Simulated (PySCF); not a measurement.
# C2H6F3NSi: the cost of one run

Computed with PySCF 2.14.0, with density-fitted response routines of our own, on a single molecule in the gas phase. Atoms count from 0, in the outputs and in this text.

## Step 1: The starting structure

13 atoms, charge 0, multiplicity 1; geometry from: GFN2-xTB, normal-mode sample at 600 K. It lies 1.00 eV above the xTB minimum.

Bonds of the start (Å): F0–C1 1.30, C1–F2 1.35, C1–F3 1.37, C1–C4 1.46, C4–N5 1.45, N5–Si6 1.78, C4–H7 1.15, C4–H8 1.06, N5–H9 1.03, Si6–H10 1.38, Si6–H11 1.49, Si6–H12 1.47.

## Step 2: Nuclear shieldings: PBE0/pcSseg-1

What the job is given:

```
{"job": {"kind": "nmr", "xc": "PBE0", "basis": "pcSseg-1"}, "charge": 0, "multiplicity": 1}
F      2.152208     0.426664    -0.835970
C      1.665826     0.290878     0.361366
F      2.519629    -0.403225     1.146603
F      1.347379     1.473818     0.965844
C      0.589281    -0.685207     0.177118
N     -0.520585    -0.459736    -0.731525
Si    -1.963121     0.451039    -0.233063
H      0.155800    -1.176253     1.126251
H      1.198334    -1.509823    -0.083705
H     -0.248603    -0.439587    -1.725241
H     -2.705087     0.538206    -1.397604
H     -1.612476     1.842835     0.153769
H     -2.550540    -0.139962     0.978436
```

Method: GIAO PBE0/pcSseg-1 NMR shielding, non-relativistic, gas phase.

Run with:

```bash
$ OMP_NUM_THREADS=1 python probes_run.py task.json out
```

This one command runs all jobs of the session in turn.

Q: Estimate the wall time and peak memory of this first job on 1 thread of Arm Neoverse V2, shared host.

About 17 s, with a peak of 0.72 GiB.
